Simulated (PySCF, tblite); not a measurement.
# C5H8BrNSi: geometry, infrared bands and NMR shifts

Wanted: the infrared bands and NMR shifts of C5H8BrNSi (`[H]/N=C\[C@@H]1[SiH2]C/C1=C\Br`), by calculation.

Computed with tblite 0.8.0 and PySCF 2.14.0, with density-fitted response routines of our own, on a single molecule in the gas phase. Atoms count from 0, in the outputs and in this text.

### 1 The starting structure

16 atoms, charge 0, multiplicity 1; geometry from: force field or distance geometry start.

Bonds of the start (Å): N0–C1 1.30, C1–C2 1.50, C2–Si3 1.85, Si3–C4 1.84, C4–C5 1.50, C5–C6 1.35, C6–Br7 1.93, C5–C2 1.45, N0–H8 1.05, C1–H9 1.09, C2–H10 1.10, Si3–H11 1.47, Si3–H12 1.48, C4–H13 1.10, C4–H14 1.10, C6–H15 1.07.

### 2 Geometry optimisation with GFN2-xTB

Job settings and geometry (Å):

```
{"job": {"kind": "relax", "xc": "GFN2-xTB", "basis": "xTB"}, "charge": 0, "multiplicity": 1}
N     -1.922800     1.324800     0.099500
C     -1.661500     0.557100    -0.912200
C     -0.449400    -0.309200    -0.751300
Si    -0.557400    -1.283900     0.821800
C      1.175600    -1.026000     0.265400
C      0.751000     0.318800    -0.234800
C      1.347300     1.527500    -0.160400
Br     3.052400     1.634000     0.731200
H     -1.242900     1.226000     0.887300
H     -2.291600     0.545400    -1.796700
H     -0.357400    -0.963900    -1.636100
H     -1.090800    -2.645000     0.692800
H     -1.010300    -0.534500     2.009400
H      1.929400    -1.002400     1.071200
H      1.471900    -1.737100    -0.521800
H      0.849100     2.377200    -0.576600
```

Launch:

```console
$ OMP_NUM_THREADS=1 python probes_run.py task.json out
```

One launch serves the whole session: the jobs run in the order shown.

The log of the run:

```text
step      E/eV     max force
  0    -636.27967    5.659
  1    -636.82086    3.231
  2    -637.01661    1.604
  3    -637.19935    1.118
  4    -637.33088    0.652
  5    -637.38014    0.703
  6    -637.44362    0.777
  7    -637.50924    0.765
  8    -637.56233    0.638
  9    -637.59244    0.437
 10    -637.61395    0.494
 11    -637.63305    0.480
 12    -637.64957    0.419
 13    -637.66244    0.465
 14    -637.67364    0.355
 15    -637.68284    0.249
 16    -637.68902    0.196
 17    -637.69369    0.176
 18    -637.69781    0.153
 19    -637.70202    0.202
 20    -637.70726    0.202
 21    -637.71294    0.214
 22    -637.71822    0.214
 23    -637.72299    0.151
 24    -637.72751    0.181
 25    -637.73196    0.183
 26    -637.73671    0.201
 27    -637.74179    0.193
 28    -637.74711    0.170
 29    -637.75234    0.178
 30    -637.75653    0.183
 31    -637.75965    0.148
 32    -637.76271    0.143
 33    -637.76623    0.152
 34    -637.77001    0.168
 35    -637.77361    0.163
 36    -637.77675    0.139
 37    -637.77952    0.115
 38    -637.78207    0.114
 39    -637.78445    0.098
 40    -637.78704    0.148
 41    -637.79040    0.195
 42    -637.79451    0.168
 43    -637.79863    0.153
 44    -637.80250    0.148
 45    -637.80675    0.187
 46    -637.81215    0.264
 47    -637.81689    0.354
 48    -637.82409    0.229
 49    -637.83013    0.228
 50    -637.83680    0.199
 51    -637.84106    0.204
 52    -637.84737    0.205
 53    -637.84987    0.168
 54    -637.85220    0.138
 55    -637.85395    0.120
 56    -637.85811    0.150
 57    -637.86046    0.106
 58    -637.86187    0.077
 59    -637.86256    0.061
 60    -637.86316    0.058
 61    -637.86387    0.081
 62    -637.86472    0.072
 63    -637.86541    0.069
 64    -637.86593    0.064
 65    -637.86634    0.055
 66    -637.86671    0.059
 67    -637.86710    0.055
 68    -637.86746    0.039
 69    -637.86776    0.031
 70    -637.86793    0.029
 71    -637.86813    0.034
 72    -637.86833    0.038
 73    -637.86859    0.039
 74    -637.86890    0.039
 75    -637.86921    0.036
 76    -637.86940    0.027
 77    -637.86949    0.018
 78    -637.86953    0.016
 79    -637.86957    0.016
 80    -637.86962    0.021
 81    -637.86966    0.021
 82    -637.86970    0.017
 83    -637.86976    0.017
 84    -637.86980    0.017
 85    -637.86983    0.015
 86    -637.86986    0.016
 87    -637.86989    0.015
 88    -637.86994    0.016
 89    -637.86998    0.015
 90    -637.87002    0.016
 91    -637.87006    0.018
 92    -637.87010    0.020
 93    -637.87015    0.020
 94    -637.87020    0.020
 95    -637.87025    0.018
 96    -637.87029    0.015
 97    -637.87031    0.012
 98    -637.87033    0.011
 99    -637.87034    0.009
```

Step by step: (not every step is listed)

```tsv
step	energy from step 0 (eV)	largest force (eV/Å)
0	0.0000	5.6591
1	-0.5412	3.2314
2	-0.7369	1.6041
3	-0.9197	1.1185
4	-1.0512	0.6524
5	-1.1005	0.7034
6	-1.1639	0.7775
7	-1.2296	0.7652
8	-1.2827	0.6378
16	-1.4094	0.1956
24	-1.4478	0.1807
32	-1.4830	0.1430
40	-1.5074	0.1483
48	-1.5444	0.2287
56	-1.5784	0.1497
64	-1.5863	0.0638
72	-1.5887	0.0379
80	-1.5900	0.0207
88	-1.5903	0.0160
94	-1.5905	0.0204
95	-1.5906	0.0181
96	-1.5906	0.0152
97	-1.5906	0.0119
98	-1.5907	0.0107
99	-1.5907	0.0095
```

Close pairs (by a distance rule), those that changed most:

```tsv
bond	before (Å)	after (Å)	change (Å)
C2–Si3	1.854	1.946	+0.093
Si3–C4	1.838	1.915	+0.076
C2–C5	1.450	1.510	+0.060
N0–C1	1.297	1.254	-0.042
C5–C6	1.350	1.320	-0.030
N0–H8	1.045	1.020	-0.025
C6–Br7	1.927	1.906	-0.021
Si3–H12	1.476	1.458	-0.018
```

The next job starts from the end point, and lists it.

### 3 Vibrational analysis with GFN2-xTB

Job settings and geometry (Å):

```
{"job": {"kind": "ir", "xc": "GFN2-xTB", "basis": "xTB"}, "charge": 0, "multiplicity": 1}
N     -1.726418     1.786722     0.213923
C     -1.727938     0.729600    -0.461475
C     -0.625993    -0.238028    -0.704641
Si    -0.570344    -1.750474     0.519298
C      1.131902    -0.903634     0.745217
C      0.747677     0.174027    -0.233565
C      1.412406     1.262441    -0.572272
Br     3.129433     1.663151     0.152169
H     -0.826306     2.033697     0.625791
H     -2.680240     0.449294    -0.906499
H     -0.637821    -0.526720    -1.756840
H     -0.580471    -3.056253    -0.132424
H     -1.498986    -1.643693     1.638131
H      1.377549    -0.506462     1.730422
H      2.004200    -1.464670     0.408637
H      1.063752     1.999946    -1.277284
```

The log of the run:

```text
mode    cm-1     km/mol
  1      43.4      0.47
  2      85.4      2.44
  3      92.7      0.18
  4     118.0      2.35
  5     185.5      2.01
  6     251.9      1.86
  7     317.3      4.40
  8     411.7      9.78
  9     429.5     13.05
 10     455.2     10.13
 11     484.4     17.81
 12     599.9     21.92
 13     619.5    104.97
 14     640.9     89.72
 15     695.8      4.90
 16     723.0     50.96
 17     750.8    114.41
 18     759.0    178.57
 19     778.6     22.74
 20     791.9     94.30
 21     875.2     24.69
 22    1013.5     78.28
 23    1027.7      7.88
 24    1055.3     22.28
 25    1077.7     23.26
 26    1126.5     19.61
 27    1165.3     38.53
 28    1175.2     18.46
 29    1226.3     66.16
 30    1246.7     84.01
 31    1349.8     61.21
 32    1432.9      6.80
 33    1696.0     16.73
 34    1722.0    249.36
 35    2302.3    329.68
 36    2319.2    276.97
 37    2949.3     17.91
 38    2971.1     13.40
 39    2986.4     70.32
 40    2990.9     11.32
 41    3084.8      9.54
 42    3304.9     18.07
```

Which atoms move in the most intense modes:

```tsv
cm⁻¹	km/mol	atoms
620	105.0	H11 25 %, C2 11 %
641	89.7	C6 22 %, Si3 16 %, H12 16 %, C2 10 %
751	114.4	H12 26 %, C4 22 %, H11 21 %
759	178.6	H12 19 %, C4 17 %, Si3 15 %, H11 12 %
792	94.3	H10 16 %, C2 15 %, C1 14 %, C4 11 %
1722	249.4	C1 56 %, N0 37 %
2302	329.7	H11 97 %
2319	277.0	H12 97 %
```

### 4 Shielding tensors: PBE0/pcSseg-1

The job, as its differences from that of step 3:

```diff
@@ -1,2 +1,2 @@
-{"job": {"kind": "ir", "xc": "GFN2-xTB", "basis": "xTB"}, "charge": 0, "multiplicity": 1}
+{"job": {"kind": "nmr", "xc": "PBE0", "basis": "pcSseg-1"}, "charge": 0, "multiplicity": 1}
 N     -1.726418     1.786722     0.213923
```

Method: GIAO PBE0/pcSseg-1 NMR shielding, non-relativistic, gas phase.

The log of the run:

```text
coarse grid: 64544 points
cycle   1  E = -3112.5816145233  dE = -1.215e-01  |g| = 8.272e-01  |ddm| = 3.926e+00
cycle   2  E = -3112.5227231323  dE =  5.889e-02  |g| = 7.861e-01  |ddm| = 1.309e+00
cycle   3  E = -3112.6279449961  dE = -1.052e-01  |g| = 3.035e-01  |ddm| = 1.010e+00
cycle   4  E = -3112.6475492919  dE = -1.960e-02  |g| = 6.560e-02  |ddm| = 2.703e-01
cycle   5  E = -3112.6483157906  dE = -7.665e-04  |g| = 1.898e-02  |ddm| = 7.405e-02
cycle   6  E = -3112.6484010311  dE = -8.524e-05  |g| = 7.628e-03  |ddm| = 2.848e-02
cycle   7  E = -3112.6484147895  dE = -1.376e-05  |g| = 1.878e-03  |ddm| = 8.966e-03
cycle   8  E = -3112.6484155152  dE = -7.257e-07  |g| = 7.100e-04  |ddm| = 2.210e-03
final grid: 135008 points
cycle   9  E = -3112.6484059710  dE =  1.299e-07  |g| = 1.179e-03  |ddm| = 3.173e-03
cycle  10  E = -3112.6484052192  dE =  7.519e-07  |g| = 2.089e-03  |ddm| = 3.202e-03
cycle  11  E = -3112.6484063252  dE = -1.106e-06  |g| = 1.947e-04  |ddm| = 2.009e-03
cycle  12  E = -3112.6484063347  dE = -9.458e-09  |g| = 2.599e-05  |ddm| = 2.419e-04
cycle  13  E = -3112.6484063348  dE = -1.310e-10  |g| = 5.491e-06  |ddm| = 3.286e-05
converged SCF energy = -3112.6484063348

GIAO shielding tensors (ppm)
atom      isotropic    diamagn.    paramagn.     s11        s22        s33       span
  0 N      -66.050     326.959    -393.009   -385.098    -87.107    274.056    659.154
  1 C       16.027     249.445    -233.418   -105.203     27.374    125.911    231.115
  2 C      139.541     255.896    -116.355    116.640    131.110    170.873     54.233
  3 Si     388.782     879.840    -491.058    346.341    401.429    418.575     72.235
  4 C      169.495     250.259     -80.764    156.234    161.157    191.095     34.861
  5 C       39.800     263.714    -223.914    -69.338     48.836    139.902    209.240
  6 C       56.991     248.473    -191.483    -42.043     92.970    120.045    162.088
  7 Br    2124.491    3122.741    -998.250   1557.012   2086.925   2729.537   1172.526
  8 H       20.837      36.342     -15.506     10.754     23.181     28.575     17.822
  9 H       23.930      28.359      -4.429     21.716     22.492     27.583      5.867
 10 H       28.171      32.368      -4.197     25.460     26.621     32.433      6.973
 11 H       26.924      29.056      -2.132     24.131     24.404     32.238      8.107
 12 H       27.317      28.932      -1.614     24.620     25.243     32.088      7.468
 13 H       29.407      30.062      -0.656     24.786     29.330     34.104      9.318
 14 H       29.352      29.519      -0.167     24.627     28.758     34.671     10.044
 15 H       25.535      31.082      -5.547     20.369     26.799     29.438      9.070
```

Wall time 94 s (1 thread of Arm Neoverse N1, shared host); peak memory 0.94 GiB.

Shifts follow as δ = σ(reference) − σ, with reference shieldings (ppm) from runs at the same level and on the same kind of geometry: 1H TMS 31.72, 13C TMS 186.9, 29Si TMS 349.2, 15N NH3 267.7, 79Br HBr 2622. The references are single molecules in the gas phase, so shifts against H2O, NH3, PH3, H3PO4 or CFCl3 are not on the usual liquid scales and can be off by tens of ppm.

```tsv
atoms	environment	σ (ppm)	δ (ppm)	δ scaled to CDCl3
C1	C=N carbon	16.0	170.9	164.9
C5	fully substituted alkene carbon	39.8	147.1	141.7
C6	alkene CH	57.0	129.9	110.1
C2	allylic sp3 CH bonded to Si	139.5	47.4	44.3
C4	allylic sp3 CH2 bonded to Si	169.5	17.4	15.1
H8	hydrogen on an imine nitrogen	20.84	10.88	–
H9	hydrogen on a C=N carbon	23.93	7.79	7.45
H15	hydrogen on an alkene CH	25.54	6.18	5.93
H11	hydrogen on a silicon bonded to 2 C, in a 4-membered ring	26.92	4.79	–
H12	hydrogen on a silicon bonded to 2 C, in a 4-membered ring	27.32	4.40	–
H10	hydrogen on an allylic sp3 CH bonded to Si	28.17	3.55	3.45
H14	hydrogen on an allylic sp3 CH2 bonded to Si	29.35	2.36	2.33
H13	hydrogen on an allylic sp3 CH2 bonded to Si	29.41	2.31	2.28
N0	imine nitrogen	-66.0	333.8	–
Si3	silicon bonded to 2 C, 2 H, in a 4-membered ring	388.8	-39.6	–
Br7	bromine bonded to C	2124	498	–
```

The scaled column applies a straight-line fit of computed shieldings to shifts measured in CDCl3, with any fitted terms for Cl, Br or S neighbours (root-mean-square error 0.16 ppm for H, 1.9 ppm for C).

The run also stored atomic charges by several schemes (e):

```tsv
atoms	Mulliken	IAO	Hirshfeld	ESP fit
N0	-0.34	-0.45	-0.25	-0.81
C1	0.08	0.04	0.04	0.44
C2	-0.45	-0.42	-0.11	-0.53
Si3	0.69	0.76	0.37	0.49
C4	-0.39	-0.55	-0.17	-0.40
C5	-0.19	0.01	0.00	0.53
C6	-0.06	-0.24	-0.06	-0.68
Br7	-0.11	0.00	-0.02	0.00
```

Mayer bond orders: N0–C1 2.08, C1–C2 0.99, C2–Si3 0.83, Si3–C4 0.93, C4–C5 1.01, C5–C6 1.79, C6–Br7 1.08, C5–C2 0.94.

Ring of atoms C2, Si3, C4, C5: NICS(0) 1.8, NICS(1) -1.3, NICS(1)zz 4.3 ppm (means of both faces).

Orbitals, density, ELF and potential are computed afterwards from the orbital file.

Frontier orbitals at PBE0/pcSseg-1, with the share of their density that lies nearest to each atom:

```tsv
orbital	energy (eV)	lies on
HOMO	-7.22	Br7 37 %; C5, C6 about 22 % each
LUMO	-0.65	C5, C6 about 22 % each; H10, H15 about 7 % each; Si3 6 %
```

ELF in a plane through or near 5 of the atoms.

Values, 10 rows by 14 columns:
```
0.00 0.00 0.00 0.00 0.00 0.00 0.00 0.00 0.00 0.00 0.00 0.00 0.00 0.00
0.00 0.00 0.00 0.00 0.02 0.01 0.00 0.01 0.02 0.00 0.00 0.00 0.00 0.00
0.00 0.00 0.00 0.31 0.97 0.71 0.08 0.86 0.99 0.14 0.00 0.01 0.00 0.00
0.00 0.00 0.00 0.49 0.99 0.67 0.54 0.78 0.91 0.03 0.56 0.69 0.18 0.00
0.00 0.00 0.00 0.04 0.24 0.23 0.55 0.64 0.58 0.17 0.64 0.44 0.64 0.06
0.00 0.00 0.00 0.00 0.07 0.62 0.47 0.86 0.87 0.46 0.68 0.79 0.75 0.08
0.00 0.00 0.00 0.03 0.76 0.64 0.86 0.09 0.36 0.97 0.19 0.34 0.29 0.00
0.00 0.00 0.00 0.23 1.00 0.97 0.61 0.27 0.02 0.83 0.08 0.00 0.00 0.00
0.00 0.00 0.00 0.00 0.15 0.04 0.15 0.17 0.00 0.00 0.00 0.00 0.00 0.00
0.00 0.00 0.00 0.00 0.00 0.00 0.00 0.00 0.00 0.00 0.00 0.00 0.00 0.00
```
The map spans 12.3 Å across and 9.9 Å up, centred on the molecule. Atoms in the plane (x, y in Å): C2 (-0.6, -0.4), C5 (0.7, 0.2), C6 (1.9, -0.4), H9 (-2.0, -2.0), H14 (0.9, 2.3).

log10 of the density (e/Å³) in the same plane.

Ten even steps from '0' (-4.0) to '9' (1.3):
```
0000000000000000000000000000
0000000011110011000000000000
0000001122221222221000000000
0000012334333344432100000000
0000023455544456553222210000
0000124567665677754344432100
0000134567766677754455543211
0000124566776677655566654321
0000123456676677766677765431
0000023456677779777778875431
0000012345679877899777765431
0000012345678766788766654321
0000012456777755677654443210
0000013567777654556543322100
0000013467776654444432110000
0000012345555543222210000000
0000001233444432111000000000
0000000011222221000000000000
0000000000011100000000000000
0000000000000000000000000000
```
The map spans 12.3 Å across and 9.9 Å up, centred on the molecule. Atoms in the plane (x, y in Å): C2 (-0.6, -0.4), C5 (0.7, 0.2), C6 (1.9, -0.4), H9 (-2.0, -2.0), H14 (0.9, 2.3).

On the surface of density 0.002 e/bohr³ the electrostatic potential runs from -1.92 V near N0 to 1.52 V near Si3.

### 5 Results

```
                                 quantity                                                value
strongest single infrared mode (GFN2-xTB)                                2302 cm⁻¹, 330 km/mol
             zero-point energy (GFN2-xTB)                                        70.5 kcal/mol
   13C shifts against TMS (PBE0/pcSseg-1)                  170.9, 147.1, 129.9, 47.4, 17.4 ppm
    1H shifts against TMS (PBE0/pcSseg-1)  10.88, 7.79, 6.18, 4.79, 4.40, 3.55, 2.36, 2.31 ppm
   15N shifts against NH3 (PBE0/pcSseg-1)                                            333.8 ppm
  29Si shifts against TMS (PBE0/pcSseg-1)                                            -39.6 ppm
  79Br shifts against HBr (PBE0/pcSseg-1)                                              498 ppm
    surface potential, least and greatest                                   -1.92 V and 1.52 V
```

**Reading.** Over 99 steps the energy fell by 1.591 eV; of the close pairs, C2–Si3 changed most, 1.854 to 1.946 Å. All 42 modes are real, so the xTB geometry is a minimum. The strongest single mode, at 2302 cm⁻¹, moves mainly H11. Unscaled tight-binding wavenumbers are off by several per cent, some by more. Its intensities can rank the bands wrongly. C6 stands next to heavy halogen, whose spin-orbit shielding this run leaves out, so the computed shift lies too far downfield, most of all for carbon beside Br or I. At PBE0/pcSseg-1: Shielding is most anisotropic at Br7 (span 1173 ppm, paramagnetic term -998 ppm). By nearest atom (PBE0/pcSseg-1), the HOMO sits on Br7 37 %; C5, C6 about 22 % each and the LUMO on C5, C6 about 22 % each; H10, H15 about 7 % each. Spin-orbit coupling is left out, which matters for shieldings and couplings at and beside the heavy atoms.
